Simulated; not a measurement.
**Ga2H: a trial structure relaxed**

Where does Ga2H go from the start given, rutile type (P4_2/mnm, No. 136)?

Program: an electronic-structure code. Level of theory: DFT PBE, scalar-relativistic, plane waves, PAW. These are calculated values, not measurements.

## Step 1: The starting structure

The structure is tetragonal, space group P4_2/mnm (No. 136). Conventional cell: a = 5.143 Å, b = 5.143 Å, c = 3.313 Å, α = 90.00°, β = 90.00°, γ = 90.00°. Ga (site symmetry m2m) has 3 H at 2.18 to 2.23 Å as nearest neighbours. H (site symmetry mmm) is surrounded by 6 Ga at 2.18 to 2.23 Å.

As a file:

```cif
data_structure
_symmetry_space_group_name_H-M 'P 1'
_symmetry_Int_Tables_number 1
_cell_length_a 5.1433
_cell_length_b 5.1433
_cell_length_c 3.3128
_cell_angle_alpha 90.000
_cell_angle_beta 90.000
_cell_angle_gamma 90.000
_cell_volume 87.63
loop_
_atom_site_label
_atom_site_type_symbol
_atom_site_fract_x
_atom_site_fract_y
_atom_site_fract_z
_atom_site_occupancy
Ga1 Ga 0.30600 0.30600 0.00000 1
Ga2 Ga 0.19400 0.80600 0.50000 1
Ga3 Ga 0.69400 0.69400 0.00000 1
Ga4 Ga 0.80600 0.19400 0.50000 1
H1 H 0.00000 0.00000 0.00000 1
H2 H 0.50000 0.50000 0.50000 1
```

## Step 2: A first look at the start

Input file input.yaml:

```yaml
crystal:
  lattice:
    - [5.1432509508, 0.0, 0.0]
    - [0.0, 5.1432509508, 0.0]
    - [0.0, 0.0, 3.3127730874]
  atoms:
    - { symbol: Ga, position: [0.306, 0.306, 0.0] }
    - { symbol: Ga, position: [0.194, 0.806, 0.5] }
    - { symbol: Ga, position: [0.694, 0.694, 0.0] }
    - { symbol: Ga, position: [0.806, 0.194, 0.5] }
    - { symbol: H, position: [0.0, 0.0, 0.0] }
    - { symbol: H, position: [0.5, 0.5, 0.5] }
basis:
  ecutwfc: 420
kpoints:
  mp_grid: { grid: [4, 4, 6] }
hamiltonian:
  xc: pbe
scf:
  occupations: { method: gaussian, width: 0.1 }
  lower_state_search: "off"
output:
  forces: true
  stress: true
  eigenvalues: true
```

Started as:

```bash
$ dft run input.yaml --threads 1 --pin off --max-ram 2560MiB --backend cpu --events-out ev --progress --plain --runs-dir out
```

The program printed, cut to the lines that bear on the results:

```text
[...]
SCF converged after 7 iterations
Free energy (F): -15161.418860 eV
[...]
E sigma→0 (E₀):  -15161.412646 eV
Entropy (-TS):   -0.012428 eV (-2.071 meV/atom)
Fermi energy:    8.325168 eV
[...]
--- Forces (eV/Å), atoms counted from 1 ---
  atom   1  Ga    -0.22191249    -0.22191249     0.00000000
  atom   2  Ga     0.22191249    -0.22191249     0.00000000
  atom   3  Ga     0.22191249     0.22191249     0.00000000
  atom   4  Ga    -0.22191249     0.22191249     0.00000000
  atom   5  H     -0.00000000     0.00000000     0.00000000
  atom   6  H     -0.00000000    -0.00000000     0.00000000
[...]
--- Stress (GPa, compression-positive) ---
        1.577911       0.000000       0.000000
        0.000000       1.577911       0.000000
        0.000000       0.000000      -0.798291
  P = ⅓ Tr σ = 0.7858 GPa (7.858 kbar)
--- Band table (eV; the first three rows and the last of 24) ---
[...]
```

Run time: 4.9 s. Hardware: 1 thread of Arm Neoverse V1, shared host; peak memory 0.34 GiB.

The probe gives pressure 0.8 GPa, largest force 0.31 eV/Å, gap on this mesh none (metal). The gap decides the next run's mesh: 8×8×12 points.

## Step 3: The relaxation

input.yaml, as its differences from that of step 2:

```diff
@@ -15,3 +15,3 @@
 kpoints:
-  mp_grid: { grid: [4, 4, 6] }
+  mp_grid: { grid: [8, 8, 12] }
 hamiltonian:
@@ -20,3 +20,2 @@
   occupations: { method: gaussian, width: 0.1 }
-  lower_state_search: "off"
 output:
@@ -25 +24,6 @@
   eigenvalues: true
+relax:
+  adjacent_minimum: "off"
+  f_tol: 0.01
+  max_steps: 80
+  cell: { stress_tol: 0.05 }
```

Started as:

```bash
$ dft run input.yaml --threads 1 --pin off --max-ram 2560MiB --backend cpu --events-out ev --progress --plain --runs-dir out
```

The program printed:

```text
Warning: RAYON_NUM_THREADS=1 ignored (pool sized by the plan → 1); use --threads N
Engine: dft, aarch64-unknown-linux-gnu
Pseudopotentials: kind: paw
Pseudopotential: Ga, paw, valence charge 13, recommended cutoff 420 eV (normal), Ga.paw
Pseudopotential: H, paw, valence charge 1, recommended cutoff 420 eV (normal), H.paw
Functional definition: PBE
  parameter kappa = 0.804
  parameter beta = 0.06672455060314922
  exchange = pbe_x(kappa = kappa, mu = beta*pi^2/3)
  correlation = pbe_c(beta = beta)
Crystal: 6 atoms, lattice volume = 87.633 Å³
Basis set: ecut = 420 eV, 1715 PW (Γ), exchange–correlation on 72×72×48 points (8 copies of the dense FFT grid, shifted against one another)
Bands: 33, of which v1, the nominal top of the filled ones, is band 27 counted from 1 (26 counted from 0)
Symmetry: 16 space group operations
Space group: P42/mnm (ITA 136), of the structure as read, at distance tolerance 4.4e-5 Å
k-points: 105 of 768
Non-local potential: Ga, projectors of the file, l = 0: 2, l = 1: 2, l = 2: 3, l = 3: 1
Non-local potential: H, projectors of the file, l = 0: 2, l = 1: 1
PAW form: soft (Blöchl's): semilocal exchange-correlation on the pseudo side does not see the compensation charge
PAW one-centre angular grid: Ga, 590 points (default); XC on 64 Gauss nodes
PAW one-centre angular grid: H, 110 points (default); XC on 64 Gauss nodes
Initial density: superposition of atomic densities (neutral atoms: chi_scale 0, normalization atom), corrected by the library's trained network
Initial wavefunctions: pseudopotential atomic-orbital guess
Functional: x = pbe(κ = 0.804, μ = 0.2195149727645171), c = pbe(β = 0.06672455060314922)
SCF iter   1: F=—  HF=-15161.554582 eV  |F-HF|=—  |Δ(HF+E_count)|=         —  Δρ=1.68e-3  dr2=2.29e-3  ethr=1.77e-3  ⟨swp⟩=5.4  Hψ=13051  notcnv=0  defer=2
preconditioner: auto → Kerker (q_TF=auto, 2.517 Å⁻¹)  [metal: Δε(μ)=0.069 eV  Ē_g=15.114 eV  σ=0.100 eV  W_gap=0.34  n_scr=22 (ndim 8)  ℏωp=29.1 eV  f_vac=0.000  D(μ)=1.72/eV (n_scr^D=8)]
SCF iter   2: F=—  HF=-15161.553350 eV  |F-HF|=—  |Δ(HF+E_count)|=   1.23e-3  Δρ=1.02e-3  dr2=1.00e-3  ethr=4.24e-6  ⟨swp⟩=2.0  Hψ=6528  notcnv=0  defer=5
SCF iter   3: F=—  HF=-15161.553260 eV  |F-HF|=—  |Δ(HF+E_count)|=   8.94e-5  Δρ=5.64e-4  dr2=3.74e-4  ethr=1.85e-6  ⟨swp⟩=2.0  Hψ=5457  notcnv=0  defer=5
SCF iter   4: F=—  HF=-15161.553251 eV  |F-HF|=—  |Δ(HF+E_count)|=   9.23e-6  Δρ=2.16e-4  dr2=3.69e-5  ethr=6.93e-7  ⟨swp⟩=2.4  Hψ=4860  notcnv=0  defer=5
SCF iter   5: F=—  HF=-15161.553201 eV  |F-HF|=—  |Δ(HF+E_count)|=   4.97e-5  Δρ=4.74e-5  dr2=2.97e-6  ethr=6.84e-8  ⟨swp⟩=2.0  Hψ=6131  notcnv=0  defer=5
SCF iter   6: F=—  HF=-15161.553200 eV  |F-HF|=—  |Δ(HF+E_count)|=   9.55e-7  Δρ=1.55e-5  dr2=1.85e-7  ethr=5.50e-9  ⟨swp⟩=2.0  Hψ=6137  notcnv=0  defer=5
SCF iter   7: F=-15161.553200 eV  HF=-15161.553200 eV  |F-HF|=5.23e-8  |Δ(HF+E_count)|=   1.99e-8  Δρ=7.90e-6  dr2=3.37e-8  ethr=1.85e-10  ⟨swp⟩=7.0  Hψ=12750  notcnv=0
SCF 1 converged in 7 iterations: F = -15161.553200 eV  dr2 = 3.37e-8
relax step   1: F+E_penalty+E_count = -15161.55320032 eV  Δ(F+E_penalty+E_count) = +0.000e0 eV  max|allowed force component| = 2.126e-1 eV/Å  Δτ_max = 0.0000 Å  P = +0.532 GPa  Ω = 87.633 Å³  (7 SCF iters, dr2 threshold 1.00e-7 eV, accepted)
Crystal: 6 atoms, lattice volume = 87.042 Å³
Basis set: ecut = 420 eV, 1699 PW (Γ), exchange–correlation on 72×72×48 points (8 copies of the dense FFT grid, shifted against one another)
Initial density: handed on by an earlier stage of this run
Initial wavefunctions: those handed on with the density
iter 1 solved again at ethr=7.84e-6 eV; its pass at ethr=3.10e-3 eV (dr2=4.23e-3 eV) is discarded
SCF iter   1: F=—  HF=-15161.630379 eV  |F-HF|=—  |Δ(HF+E_count)|=         —  Δρ=2.92e-3  dr2=4.33e-3  ethr=7.84e-6  ⟨swp⟩=2.1  Hψ=19970  notcnv=0
preconditioner: auto → Kerker (q_TF=auto, 2.520 Å⁻¹)  [metal: Δε(μ)=0.027 eV  Ē_g=15.148 eV  σ=0.100 eV  W_gap=0.15  n_scr=22 (ndim 8)  ℏωp=29.2 eV  f_vac=0.000  D(μ)=2.07/eV (n_scr^D=10)]
SCF iter   2: F=—  HF=-15161.630351 eV  |F-HF|=—  |Δ(HF+E_count)|=   2.83e-5  Δρ=1.80e-3  dr2=1.88e-3  ethr=7.84e-6  ⟨swp⟩=1.0  Hψ=3465  notcnv=0
SCF iter   3: F=—  HF=-15161.630319 eV  |F-HF|=—  |Δ(HF+E_count)|=   3.21e-5  Δρ=2.07e-4  dr2=3.25e-5  ethr=3.48e-6  ⟨swp⟩=2.1  Hψ=4208  notcnv=0
SCF iter   4: F=—  HF=-15161.630331 eV  |F-HF|=—  |Δ(HF+E_count)|=   1.16e-5  Δρ=1.10e-4  dr2=8.28e-6  ethr=6.02e-8  ⟨swp⟩=2.0  Hψ=6297  notcnv=0
SCF iter   5: F=—  HF=-15161.630323 eV  |F-HF|=—  |Δ(HF+E_count)|=   7.46e-6  Δρ=3.53e-5  dr2=1.55e-6  ethr=1.53e-8  ⟨swp⟩=2.0  Hψ=6271  notcnv=0
SCF iter   6: F=-15161.630323 eV  HF=-15161.630323 eV  |F-HF|=8.97e-9  |Δ(HF+E_count)|=   5.45e-7  Δρ=7.61e-6  dr2=7.09e-8  ethr=1.11e-9  ⟨swp⟩=6.3  Hψ=15892  notcnv=0
SCF 2 converged in 6 iterations: F = -15161.630323 eV  dr2 = 7.09e-8
relax step   2: F+E_penalty+E_count = -15161.63032256 eV  Δ(F+E_penalty+E_count) = -7.712e-2 eV  max|allowed force component| = 1.215e-1 eV/Å  Δτ_max = 0.0823 Å  P = +0.429 GPa  Ω = 87.042 Å³  energy of the carried Pulay correction = +2.819e-4 eV  (6 SCF iters, dr2 threshold 6.00e-7 eV, accepted)
Crystal: 6 atoms, lattice volume = 87.635 Å³
Basis set: ecut = 420 eV, 1723 PW (Γ), exchange–correlation on 72×72×48 points (8 copies of the dense FFT grid, shifted against one another)
iter 1 solved again at ethr=2.46e-5 eV; its pass at ethr=3.10e-3 eV (dr2=1.33e-2 eV) is discarded
SCF iter   1: F=—  HF=-15161.711640 eV  |F-HF|=—  |Δ(HF+E_count)|=         —  Δρ=4.89e-3  dr2=1.34e-2  ethr=2.46e-5  ⟨swp⟩=1.2  Hψ=18308  notcnv=0
preconditioner: auto → Kerker (q_TF=auto, 2.517 Å⁻¹)  [metal: Δε(μ)=0.010 eV  Ē_g=15.128 eV  σ=0.100 eV  W_gap=0.05  n_scr=22 (ndim 8)  ℏωp=29.1 eV  f_vac=0.000  D(μ)=1.61/eV (n_scr^D=8)]
SCF iter   2: F=—  HF=-15161.710877 eV  |F-HF|=—  |Δ(HF+E_count)|=   7.64e-4  Δρ=2.96e-3  dr2=5.30e-3  ethr=2.46e-5  ⟨swp⟩=1.0  Hψ=3465  notcnv=0
SCF iter   3: F=—  HF=-15161.710519 eV  |F-HF|=—  |Δ(HF+E_count)|=   3.58e-4  Δρ=2.70e-4  dr2=5.65e-5  ethr=9.81e-6  ⟨swp⟩=2.2  Hψ=4584  notcnv=0
SCF iter   4: F=—  HF=-15161.710512 eV  |F-HF|=—  |Δ(HF+E_count)|=   6.25e-6  Δρ=9.67e-5  dr2=7.85e-6  ethr=1.05e-7  ⟨swp⟩=2.0  Hψ=6297  notcnv=0
SCF iter   5: F=—  HF=-15161.710509 eV  |F-HF|=—  |Δ(HF+E_count)|=   3.46e-6  Δρ=4.29e-5  dr2=2.22e-6  ethr=1.45e-8  ⟨swp⟩=2.0  Hψ=6289  notcnv=0
SCF iter   6: F=-15161.710507 eV  HF=-15161.710508 eV  |F-HF|=3.38e-7  |Δ(HF+E_count)|=   1.09e-6  Δρ=1.79e-5  dr2=5.20e-7  ethr=1.11e-9  ⟨swp⟩=2.9  Hψ=13213  notcnv=0
SCF 3 converged in 6 iterations: F = -15161.710507 eV  dr2 = 5.20e-7
relax step   3: F+E_penalty+E_count = -15161.71050739 eV  Δ(F+E_penalty+E_count) = -8.018e-2 eV  max|allowed force component| = 1.021e-1 eV/Å  Δτ_max = 0.1217 Å  P = +0.132 GPa  Ω = 87.635 Å³  energy of the carried Pulay correction = -1.164e-6 eV  (6 SCF iters, dr2 threshold 6.00e-7 eV, accepted)
[... from here on, the SCF cycles and remarks between the steps are left out ...]
relax step   4: F+E_penalty+E_count = -15161.75860460 eV  Δ(F+E_penalty+E_count) = -4.810e-2 eV  max|allowed force component| = 8.117e-2 eV/Å  Δτ_max = 0.1950 Å  P = +1.775 GPa  Ω = 87.891 Å³  energy of the carried Pulay correction = -1.225e-4 eV  (7 SCF iters, dr2 threshold 6.00e-7 eV, accepted)
relax step   5: F+E_penalty+E_count = -15161.77219201 eV  Δ(F+E_penalty+E_count) = -1.359e-2 eV  max|allowed force component| = 5.654e-2 eV/Å  Δτ_max = 0.0678 Å  P = -0.493 GPa  Ω = 90.880 Å³  energy of the carried Pulay correction = -1.515e-3 eV  (6 SCF iters, dr2 threshold 6.00e-7 eV, accepted)
relax step   6: F+E_penalty+E_count = -15161.78624831 eV  Δ(F+E_penalty+E_count) = -1.406e-2 eV  max|allowed force component| = 1.899e-2 eV/Å  Δτ_max = 0.0592 Å  P = +0.102 GPa  Ω = 90.639 Å³  energy of the carried Pulay correction = -1.404e-3 eV  (6 SCF iters, dr2 threshold 6.00e-7 eV, accepted)
relax step   7: F+E_penalty+E_count = -15161.79853976 eV  Δ(F+E_penalty+E_count) = -1.229e-2 eV  max|allowed force component| = 4.240e-2 eV/Å  Δτ_max = 0.0846 Å  P = +0.589 GPa  Ω = 91.519 Å³  energy of the carried Pulay correction = -1.806e-3 eV  (7 SCF iters, dr2 threshold 1.09e-7 eV, accepted)
relax step   8: F+E_penalty+E_count = -15161.84028645 eV  Δ(F+E_penalty+E_count) = -4.175e-2 eV  max|allowed force component| = 8.498e-2 eV/Å  Δτ_max = 0.0785 Å  P = +0.738 GPa  Ω = 91.733 Å³  energy of the carried Pulay correction = -1.903e-3 eV  (6 SCF iters, dr2 threshold 6.00e-7 eV, accepted)
relax step   9: F+E_penalty+E_count = -15161.95177415 eV  Δ(F+E_penalty+E_count) = -1.115e-1 eV  max|allowed force component| = 6.570e-3 eV/Å  Δτ_max = 0.0147 Å  P = +0.598 GPa  Ω = 90.563 Å³  energy of the carried Pulay correction = -1.370e-3 eV  (6 SCF iters, dr2 threshold 6.00e-7 eV, accepted)
relax step  10: F+E_penalty+E_count = -15162.01761897 eV  Δ(F+E_penalty+E_count) = -6.584e-2 eV  max|allowed force component| = 1.209e-3 eV/Å  Δτ_max = 0.0434 Å  P = +0.895 GPa  Ω = 89.623 Å³  energy of the carried Pulay correction = -9.348e-4 eV  (7 SCF iters, dr2 threshold 6.00e-7 eV, accepted)
relax step  11: F+E_penalty+E_count = -15162.00240987 eV  Δ(F+E_penalty+E_count) = +1.521e-2 eV  max|allowed force component| = 1.537e-1 eV/Å  Δτ_max = 0.0622 Å  P = +0.295 GPa  Ω = 92.731 Å³  energy of the carried Pulay correction = -2.354e-3 eV  (6 SCF iters, dr2 threshold 6.00e-7 eV, rejected (line search))
relax step  12: F+E_penalty+E_count = -15162.02251445 eV  Δ(F+E_penalty+E_count) = -4.895e-3 eV  max|allowed force component| = 1.043e-2 eV/Å  Δτ_max = 0.0066 Å  P = +0.151 GPa  Ω = 91.172 Å³  energy of the carried Pulay correction = -1.648e-3 eV  (10 SCF iters, accepted)
relax step  13: F+E_penalty+E_count = -15162.02302733 eV  Δ(F+E_penalty+E_count) = -5.129e-4 eV  max|allowed force component| = 1.076e-3 eV/Å  Δτ_max = 0.0080 Å  P = -0.002 GPa  Ω = 91.651 Å³  energy of the carried Pulay correction = -1.867e-3 eV  (5 SCF iters, dr2 threshold 1.09e-7 eV, accepted)
relax step  14: F+E_penalty+E_count = -15162.02311620 eV  Δ(F+E_penalty+E_count) = -8.886e-5 eV  max|allowed force component| = 2.469e-4 eV/Å  Δτ_max = 0.0025 Å  P = -0.012 GPa  Ω = 91.680 Å³  energy of the carried Pulay correction = -1.880e-3 eV  (5 SCF iters, dr2 threshold 1.86e-8 eV, accepted)
relax step  15: F+E_penalty+E_count = -15162.03810996 eV  Δ(F+E_penalty+E_count) = -1.499e-2 eV  max|allowed force component| = 3.093e-3 eV/Å  Δτ_max = 0.0000 Å  P = +0.277 GPa  Ω = 91.680 Å³  stress off target by 4.38e-1 GPa  SCF on the basis re-selected at this cell (its energy is not comparable with the rows above)  (9 SCF iters)
relax step  16: F+E_penalty+E_count = -15162.03957025 eV  Δ(F+E_penalty+E_count) = -1.460e-3 eV  max|allowed force component| = 1.604e-3 eV/Å  Δτ_max = 0.0086 Å  P = +0.064 GPa  Ω = 92.283 Å³  energy of the carried Pulay correction = -3.350e-4 eV  (5 SCF iters, dr2 threshold 4.79e-7 eV, accepted)
relax step  17: F+E_penalty+E_count = -15162.03953741 eV  Δ(F+E_penalty+E_count) = +3.284e-5 eV  max|allowed force component| = 7.419e-4 eV/Å  Δτ_max = 0.0027 Å  P = -0.001 GPa  Ω = 92.496 Å³  energy of the carried Pulay correction = -4.546e-4 eV  (5 SCF iters, dr2 threshold 1.78e-8 eV, accepted)
iter 1 solved again at ethr=8.07e-8 eV; its pass at ethr=3.10e-3 eV (dr2=4.36e-5 eV) is discarded
SCF iter   1: F=—  HF=-15162.039437 eV  |F-HF|=—  |Δ(HF+E_count)|=         —  Δρ=2.88e-4  dr2=1.66e-6  ethr=8.07e-8  ⟨swp⟩=2.2  Hψ=20790  notcnv=0
preconditioner: auto → Kerker (q_TF=auto, 2.494 Å⁻¹)  [metal: Δε(μ)=0.022 eV  Ē_g=15.257 eV  σ=0.100 eV  W_gap=0.12  n_scr=22 (ndim 8)  ℏωp=28.4 eV  f_vac=0.000  D(μ)=1.90/eV (n_scr^D=8)]
SCF iter   2: F=—  HF=-15162.039838 eV  |F-HF|=—  |Δ(HF+E_count)|=   4.02e-4  Δρ=1.46e-4  dr2=4.67e-7  ethr=3.08e-9  ⟨swp⟩=1.7  Hψ=5129  notcnv=0
SCF iter   3: F=—  HF=-15162.039989 eV  |F-HF|=—  |Δ(HF+E_count)|=   1.51e-4  Δρ=9.21e-6  dr2=8.10e-9  ethr=8.65e-10  ⟨swp⟩=2.5  Hψ=6359  notcnv=0
SCF iter   4: F=—  HF=-15162.039989 eV  |F-HF|=—  |Δ(HF+E_count)|=   4.27e-7  Δρ=1.61e-6  dr2=7.80e-10  ethr=1.50e-11  ⟨swp⟩=2.0  Hψ=6332  notcnv=0
SCF iter   5: F=—  HF=-15162.039989 eV  |F-HF|=—  |Δ(HF+E_count)|=   1.19e-8  Δρ=3.37e-7  dr2=1.16e-10  ethr=1.44e-12  ⟨swp⟩=2.1  Hψ=6116  notcnv=0
SCF iter   6: F=-15162.039989 eV  HF=-15162.039989 eV  |F-HF|=5.46e-12  |Δ(HF+E_count)|=  7.82e-11  Δρ=1.30e-7  dr2=1.75e-11  ethr=1.00e-12  ⟨swp⟩=4.0  Hψ=12505  notcnv=0
SCF 18 converged in 6 iterations: F = -15162.039989 eV  dr2 = 1.75e-11
relax step  18: F+E_penalty+E_count = -15162.03998929 eV  Δ(F+E_penalty+E_count) = -4.519e-4 eV  max|allowed force component| = 6.395e-4 eV/Å  Δτ_max = 0.0000 Å  P = -0.005 GPa  Ω = 92.496 Å³  stress off target by 1.01e-2 GPa  SCF on the basis re-selected at this cell (its energy is not comparable with the rows above)  (6 SCF iters)
basis re-selected at this cell: Δ(F+E_penalty+E_count) = -4.519e-4 eV, ΔP = -0.004 GPa vs the last step (what re-selecting the basis moved, of the pressure what is left beyond the Pulay correction that the steps carried, after the strain that the cell walked since its last selection, with what the two solves' SCF thresholds leave and, on support functions, any second-order correction that the steps lacked; it is no measure of the basis error at this ecutwfc). This SCF's stress stands 1.01e-2 GPa from its target on what of the cell is left free (relax.cell.stress_tol is 5.00e-2 GPa) and its largest allowed force component is 6.40e-4 eV/Å (relax.f_tol is 1.00e-2 eV/Å): within both
SCF converged after 6 iterations
Free energy (F): -15162.039989 eV
Harris-Foulkes:  -15162.039989 eV  (|F-HF|=5.46e-12)
Internal energy: -15162.030509 eV  (E = F + TS)
E sigma→0 (E₀):  -15162.035249 eV
Entropy (-TS):   -0.009480 eV (-1.580 meV/atom)
Fermi energy:    7.589153 eV
--- Per-component energies (eV) ---
  E_band       = -243.549568
  E_kinetic    = 483.394496
  E_local      = -7710.570365  (includes V_loc(G=0)·N_el)
  E_nonlocal   = 1691.080571
  E_hartree    = 3584.204638
  E_xc         = -294.144398
  E_vxc        = -253.828209  (∫ρ·V_xc dr)
  E_paw        = -7942.049693  (= ΣΔE_a)
  E_vpaw       = -1622.032502  (= ΣTr[D̂ρ^β])
  E_aug_tail   = -0.002863  (compensation charges beyond the density's cutoff)
  E_ewald      = -4973.942897
  E_smearing   = -0.009480  (= −TS)
  E_closure    = 0.000000  (closes the sum)
  Σ components = -15162.039989   (vs F -15162.039989, Δ=0.00e0)
--- Forces (eV/Å), atoms counted from 1 ---
  atom   1  Ga    -0.00063951    -0.00063951    -0.00000000
  atom   2  Ga     0.00063951    -0.00063951     0.00000000
  atom   3  Ga     0.00063951     0.00063951     0.00000000
  atom   4  Ga    -0.00063951     0.00063951    -0.00000000
  atom   5  H     -0.00000000     0.00000000    -0.00000000
  atom   6  H     -0.00000000    -0.00000000    -0.00000000
  max |Σ_I F_I| component: 1.73e-18 eV/Å
--- Stress (GPa, compression-positive) ---
       -0.002164      -0.000000      -0.000000
       -0.000000      -0.002164       0.000000
       -0.000000       0.000000      -0.010054
  P = ⅓ Tr σ = -0.0048 GPa (-0.048 kbar)
--- Band table (eV; the first three rows and the last of 105) ---
  k-point 0: bands = ["-7.4091", "-7.3797", "-7.3587", "-7.3587", "-7.3244", "-7.2785", "-7.2141", "-7.2141", "-7.1840", "-7.1789", "-7.1789", "-7.1320", "-7.1119", "-7.1119", "-7.1089", "-7.0814", "-7.0525", "-7.0391", "-7.0391", "-7.0258", "-3.1156", "0.1539", "1.1884", "1.1884", "4.1579", "5.0384", "6.2872", "6.7209", "6.7209", "14.6900", "14.6900", "15.2606", "15.8326"]
  k-point 1: bands = ["-7.3849", "-7.3704", "-7.3337", "-7.3337", "-7.3056", "-7.2739", "-7.2120", "-7.2120", "-7.1846", "-7.1783", "-7.1783", "-7.1409", "-7.1205", "-7.1205", "-7.1181", "-7.0852", "-7.0643", "-7.0510", "-7.0510", "-7.0407", "-2.9859", "0.2706", "1.3152", "1.3152", "4.3074", "5.1613", "6.3416", "6.8688", "6.8688", "13.5474", "14.7948", "14.7948", "15.6884"]
  k-point 2: bands = ["-7.3498", "-7.3194", "-7.2660", "-7.2660", "-7.2610", "-7.2504", "-7.2065", "-7.2065", "-7.1865", "-7.1787", "-7.1787", "-7.1647", "-7.1428", "-7.1418", "-7.1418", "-7.1087", "-7.0835", "-7.0828", "-7.0828", "-7.0804", "-2.5954", "0.6088", "1.6993", "1.6993", "4.7521", "5.5320", "6.4767", "7.3084", "7.3084", "11.0949", "14.8494", "14.8494", "14.9726"]
  k-point 104: bands = ["-7.3042", "-7.3042", "-7.3028", "-7.3028", "-7.2886", "-7.2886", "-7.2805", "-7.2805", "-7.1938", "-7.1938", "-7.1643", "-7.1643", "-7.1036", "-7.1036", "-7.0967", "-7.0967", "-6.9985", "-6.9985", "-6.9814", "-6.9814", "1.7586", "1.7586", "4.7224", "4.7224", "4.9754", "4.9754", "5.2581", "5.2581", "9.8086", "9.8086", "12.5112", "12.5112", "12.9231"]
--- Relaxed structure (16 steps of the walk, 15 accepted, 2 SCFs on fresh bases) ---
  F+E_penalty+E_count = -15162.03998929 eV   max|allowed force component| = 6.395e-4 eV/Å   (the final SCF, on the basis selected at the relaxed cell)
  cell:  # Å, volume = 92.4964 Å³
    - [5.770193972428375, -2.620356377040126e-33, 0.0]
    - [5.575226334127928e-35, 5.770193972428375, 0.0]
    - [0.0, 0.0, 2.7780756445525765]
  atoms:
    - { symbol: Ga, position: [0.2180211477070125, 0.2180211477070125, 0.0] }
    - { symbol: Ga, position: [0.28197885229298747, 0.7180211477070124, 0.5] }
    - { symbol: Ga, position: [0.7819788522929876, 0.7819788522929876, 0.0] }
    - { symbol: Ga, position: [0.7180211477070124, 0.28197885229298747, 0.5] }
    - { symbol: H, position: [-1.1453518135104076e-18, -1.4474998379333983e-18, 0.0] }
    - { symbol: H, position: [0.49999999999999994, 0.49999999999999994, 0.5] }
```

It took 7.7 min on 1 thread of Arm Neoverse V1, shared host; peak memory 0.51 GiB.

Step by step:

```csv
step,E - E(step 1) (eV/cell),largest force component (eV/Å),pressure (GPa),volume (Å³)
1,0.0000,0.2126,0.53,87.63
2,-0.0771,0.1215,0.43,87.04
3,-0.1573,0.1021,0.13,87.64
4,-0.2054,0.0812,1.77,87.89
5,-0.2190,0.0565,-0.49,90.88
6,-0.2330,0.0190,0.10,90.64
7,-0.2453,0.0424,0.59,91.52
8,-0.2871,0.0850,0.74,91.73
9,-0.3986,0.0066,0.60,90.56
10,-0.4644,0.0012,0.89,89.62
11,-0.4492,0.1537,0.29,92.73
12,-0.4693,0.0104,0.15,91.17
13,-0.4698,0.0011,0.00,91.65
14,-0.4699,0.0002,-0.01,91.68
15,-0.4849,0.0031,0.28,91.68
16,-0.4864,0.0016,0.06,92.28
17,-0.4863,0.0007,0.00,92.50
18,-0.4868,0.0006,0.00,92.50
```

Step 1 is the start. Steps 15, 18 each repeat the geometry before them on a plane-wave basis chosen anew, so the energy can jump there without any move. Step 11 was tried and not accepted.

|  | before | after | change |
| --- | --- | --- | --- |
| a (Å) | 5.143 | 5.770 | +12.2 % |
| b (Å) | 5.143 | 5.770 | +12.2 % |
| c (Å) | 3.313 | 2.778 | -16.1 % |
| volume (Å³/atom) | 14.61 | 15.42 | +5.5 % |
| shortest distance (Å) | 2.176 | 1.779 | -18.2 % |
| space group (0.01 Å) | P4_2/mnm | P4_2/mnm | same |

The run keeps the 16 symmetry operations of the start, so it could not have lowered the symmetry.

[end of part 1 of 2]
